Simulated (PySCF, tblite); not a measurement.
# CBrF2 radical: geometry, infrared bands and EPR parameters

Aim: predict the infrared bands and EPR parameters of CBrF2 radical (`F[C](F)Br`).

Programs: tblite 0.8.0 and PySCF 2.14.0, with density-fitted response routines of our own. Each step states its level of theory. These are calculated values for one molecule in the gas phase, unless marked as measured. Atoms are numbered from 0 throughout.

### 1 Starting geometry

4 atoms, charge 0, multiplicity 2; geometry from: force field or distance geometry start.

Bonds of the start (Å): F0–C1 1.35, C1–F2 1.34, C1–Br3 1.85.

### 2 Relaxing the molecule with GFN2-xTB

The job: settings as JSON, then the geometry in Å.

```
{"job": {"kind": "relax", "xc": "GFN2-xTB", "basis": "xTB"}, "charge": 0, "multiplicity": 2}
F     -0.866800    -1.116000    -0.013900
C     -0.130000     0.012500    -0.011800
F     -0.713900     1.213500     0.009400
Br     1.720900    -0.105200    -0.006600
```

Command:

```console
OMP_NUM_THREADS=1 python probes_run.py task.json out
```

This one command runs all jobs of the session in turn.

Standard output:

```text
step      E/eV     max force
  0    -424.26778    1.210
  1    -424.29888    0.614
  2    -424.32100    0.304
  3    -424.32474    0.316
  4    -424.33180    0.279
  5    -424.33356    0.297
  6    -424.34383    0.593
  7    -424.17762    1.965
  8    -424.35479    0.863
  9    -424.36536    0.998
 10    -424.31872    1.397
 11    -424.31081    1.222
 12    -424.32895    0.119
 13    -424.32910    0.092
 14    -424.32930    0.106
 15    -424.32987    0.674
 16    -424.32919    0.160
 17    -424.32840    1.160
 18    -424.32919    0.140
 19    -424.32919    0.111
 20    -424.32919    0.160
 21    -424.32919    0.167
 22    -424.32914    0.409
 23    -424.32907    0.568
 24    -424.30224    3.520
 25    -424.32903    0.567
 26    -424.32905    0.473
 27    -424.32900    0.694
 28    -424.32899    0.711
 29    -424.32934    0.332
 30    -424.32923    0.082
 31    -424.33019    1.450
 32    -424.32663    0.719
 33    -424.32896    1.526
 34    -424.32658    1.271
 35    -424.27435    2.942
 36    -424.33746    1.357
 37    -424.33351    1.036
 38    -424.33841    1.455
 39    -424.33959    1.589
 40    -424.32405    2.827
 41    -424.35025    2.306
 42    -424.35964    2.682
 43    -424.27761    1.798
 44    -424.36454    2.588
 45    -424.38617    2.747
 46    -424.41192    2.412
 47    -424.47478    1.298
 48    -424.44673    2.743
 49    -424.52023    1.423
 50    -424.53275    0.762
 51    -424.54340    0.573
 52    -424.55273    0.335
 53    -424.55422    0.264
 54    -424.55647    0.052
 55    -424.55668    0.022
 56    -424.55671    0.004
```

Step by step: (not every step is listed) (the energy doesn't fall at every step)

| step | energy from step 0 (eV) | largest force (eV/Å) |
| --- | --- | --- |
| 0 | 0.0000 | 1.2095 |
| 1 | -0.0311 | 0.6138 |
| 2 | -0.0532 | 0.3045 |
| 3 | -0.0570 | 0.3161 |
| 4 | -0.0640 | 0.2794 |
| 5 | -0.0658 | 0.2967 |
| 6 | -0.0761 | 0.5933 |
| 7 | 0.0902 | 1.9646 |
| 8 | -0.0870 | 0.8625 |
| 12 | -0.0612 | 0.1190 |
| 16 | -0.0614 | 0.1598 |
| 20 | -0.0614 | 0.1597 |
| 24 | -0.0345 | 3.5199 |
| 28 | -0.0612 | 0.7109 |
| 32 | -0.0589 | 0.7192 |
| 36 | -0.0697 | 1.3573 |
| 40 | -0.0563 | 2.8274 |
| 44 | -0.0968 | 2.5877 |
| 48 | -0.1789 | 2.7427 |
| 51 | -0.2756 | 0.5734 |
| 52 | -0.2849 | 0.3353 |
| 53 | -0.2864 | 0.2643 |
| 54 | -0.2887 | 0.0524 |
| 55 | -0.2889 | 0.0217 |
| 56 | -0.2889 | 0.0041 |

Distances of close pairs at the start and the end, largest changes first:

| bond | before (Å) | after (Å) | change (Å) |
| --- | --- | --- | --- |
| F0–C1 | 1.348 | 1.325 | -0.023 |
| C1–Br3 | 1.855 | 1.868 | +0.014 |
| C1–F2 | 1.336 | 1.325 | -0.011 |

The next job starts from the end point, and lists it.

### 3 Harmonic vibrations with GFN2-xTB

The job: settings as JSON, then the geometry in Å.

```
{"job": {"kind": "ir", "xc": "GFN2-xTB", "basis": "xTB"}, "charge": 0, "multiplicity": 2}
F     -0.878527    -1.013012    -0.055464
C     -0.158133     0.079722    -0.260216
F     -0.646194     1.088197     0.446985
Br     1.693088    -0.150133    -0.154159
```

Standard output:

```text
mode    cm-1     km/mol
  1     283.3      1.80
  2     315.3     24.39
  3     455.0     11.79
  4     604.9      4.21
  5    1112.8    285.94
  6    1163.5    239.95
```

Which atoms move in the most intense modes:

| cm⁻¹ | km/mol | atoms |
| --- | --- | --- |
| 283 | 1.8 | F0 38 %, F2 38 %, C1 14 % |
| 315 | 24.4 | Br3 32 %, F2 32 %, F0 32 % |
| 455 | 11.8 | C1 54 %, F0 23 %, F2 23 % |
| 605 | 4.2 | C1 56 %, F0 18 %, F2 18 % |
| 1113 | 285.9 | C1 60 %, F2 20 %, F0 20 % |
| 1164 | 239.9 | C1 69 %, F0 16 %, F2 15 % |

### 4 g tensor and hyperfine couplings: B3LYP/def2-TZVP-core+pcH-1

The job: settings as JSON, then the geometry in Å.

```
{"job": {"kind": "epr", "basis": "pcH-1"}, "charge": 0, "multiplicity": 2}
F     -0.878527    -1.013012    -0.055464
C     -0.158133     0.079722    -0.260216
F     -0.646194     1.088197     0.446985
Br     1.693088    -0.150133    -0.154159
```

Method: UKS B3LYP, def2-TZVP-core on Br, pcH-1 on C F, non-relativistic, mean-field spin-orbit, GIAO.

Standard output:

```text
UKS, coarse grid
  cycle   1  E = -2811.81284361  |g| = 1.63e+00
  cycle   2  E = -2811.66081377  |g| = 1.02e+00
  cycle   3  E = -2811.79697679  |g| = 6.47e-01
  cycle   4  E = -2811.92843502  |g| = 1.03e-01
  cycle   5  E = -2811.93004843  |g| = 1.91e-02
  cycle   6  E = -2811.93010824  |g| = 8.24e-03
  cycle   7  E = -2811.93014089  |g| = 1.91e-03
  cycle   8  E = -2811.93014315  |g| = 7.23e-04
UKS, final grid
  cycle   1  E = -2811.93008417  |g| = 6.17e-04
  cycle   2  E = -2811.93008412  |g| = 7.50e-04
  cycle   3  E = -2811.93008436  |g| = 1.23e-04
  cycle   4  E = -2811.93008437  |g| = 5.09e-05
  cycle   5  E = -2811.93008437  |g| = 1.91e-05
E = -2811.93008437 Eh   <S^2> = 0.7527 (exact 0.7500)
g shifts (ppm)      1          2          3
  rmc          -278       -278       -278
  gc             16         34         38
  oz_so       -2617       9109      15553
  total       -2878       8866      15313
hyperfine (MHz)  atom isotope    a_iso     a_fc   dipolar eigenvalues
    0   19F     263.32     255.30   -213.86   -196.78    410.63
    1   13C     602.75     601.53    -69.78    -69.66    139.44
    2   19F     263.27     255.25   -213.83   -196.73    410.56
    3  79Br     151.50     150.80   -157.92   -120.43    278.35
```

Wall time 36 s (1 thread of Arm Neoverse V1, shared host); peak memory 0.66 GiB.

Principal g values 1.99944, 2.01119, 2.01763; g(iso) = 2.00942, against 2.00232 for a free electron.

Hyperfine couplings; where a row names several nuclei, a(iso) is their mean (it holds for fast rotation or exchange) and the dipolar term the largest among them:

| nuclei | isotope | a(iso) (MHz) | a(iso) (G, at g = 2.0023) | largest dipolar term (MHz) |
| --- | --- | --- | --- | --- |
| C1 | 13C | 602.7 | 215.1 | 139.4 |
| F0, F2 | 19F | 263.3 | 93.9 | 410.6 |
| Br3 | 79Br | 151.5 | 54.1 | 278.3 |

Mulliken spin populations:

| atom | value (e) |
| --- | --- |
| F0 | 0.06 |
| C1 | 0.77 |
| F2 | 0.06 |
| Br3 | 0.12 |

In first order the couplings over 0.8 MHz of 19F, 79Br give 12 distinct lines over 350.1 G, if the averaged nuclei exchange fast; the same motion can average rows kept apart here too.

Orbitals, density, ELF and potential are computed afterwards from the orbital file.

ELF in a plane through or near 3 of the atoms.

Values, 10 rows by 14 columns:
```
0.00 0.00 0.00 0.00 0.00 0.00 0.00 0.00 0.00 0.00 0.00 0.00 0.00 0.00
0.00 0.00 0.00 0.00 0.00 0.00 0.00 0.00 0.00 0.00 0.00 0.00 0.00 0.00
0.00 0.00 0.05 0.24 0.38 0.09 0.01 0.48 0.55 0.28 0.03 0.00 0.00 0.00
0.00 0.01 0.38 0.77 0.86 0.54 0.04 0.82 0.41 0.83 0.22 0.01 0.00 0.00
0.00 0.04 0.55 0.77 0.33 0.55 0.47 0.69 0.77 0.73 0.22 0.00 0.00 0.00
0.00 0.04 0.53 0.39 0.58 0.19 0.83 0.23 0.34 0.10 0.01 0.00 0.00 0.00
0.00 0.03 0.49 0.84 0.88 0.66 0.09 0.77 0.24 0.86 0.29 0.01 0.00 0.00
0.00 0.00 0.15 0.51 0.65 0.22 0.02 0.73 0.80 0.58 0.08 0.00 0.00 0.00
0.00 0.00 0.00 0.02 0.06 0.02 0.00 0.10 0.13 0.05 0.00 0.00 0.00 0.00
0.00 0.00 0.00 0.00 0.00 0.00 0.00 0.00 0.00 0.00 0.00 0.00 0.00 0.00
```
The map spans 8.6 Å across and 7.4 Å up, centred on the molecule. Atoms in the plane (x, y in Å): F0 (0.8, 1.1), F2 (0.8, -1.1), Br3 (-1.7, 0.0).

On the surface of density 0.002 e/bohr³ the electrostatic potential runs from -0.27 V near F2 to 1.28 V near Br3.

The spin density lies nearest to C1 64 %; Br3 17 %; F0, F2 about 9 % each.

### 5 Results

| quantity | value |
| --- | --- |
| strongest single infrared mode (GFN2-xTB) | 1113 cm⁻¹, 286 km/mol |
| zero-point energy (GFN2-xTB) | 5.6 kcal/mol |
| g(iso) (B3LYP) | 2.00942 |
| ⟨S²⟩ | 0.753 (exact 0.75) |
| largest a(iso) (averaged by class) | 13C on C1, 602.7 MHz |
| potential on the surface of density 0.002 e/bohr³, 1st and 99th percentile | -0.27 V and 1.28 V |

In words: The optimisation took 56 steps and gained 0.289 eV; among the close pairs (by a distance rule), F0–C1 changed most, from 1.348 to 1.325 Å. All 6 modes are real, so the xTB geometry is a minimum. The strongest single mode, at 1113 cm⁻¹, moves mainly C1. GFN2-xTB is a fitted tight-binding method: band positions and strengths are rough. Its intensities can rank the bands wrongly. C1 carries the largest spin population, 0.77 e. The isotropic g lies 7.1 ppt above the free-electron value. The hyperfine terms hold no scalar relativity, which the heavier nuclei need. The conformer search found further structures of the same energy, which may be mirror or relabelled copies of this one.
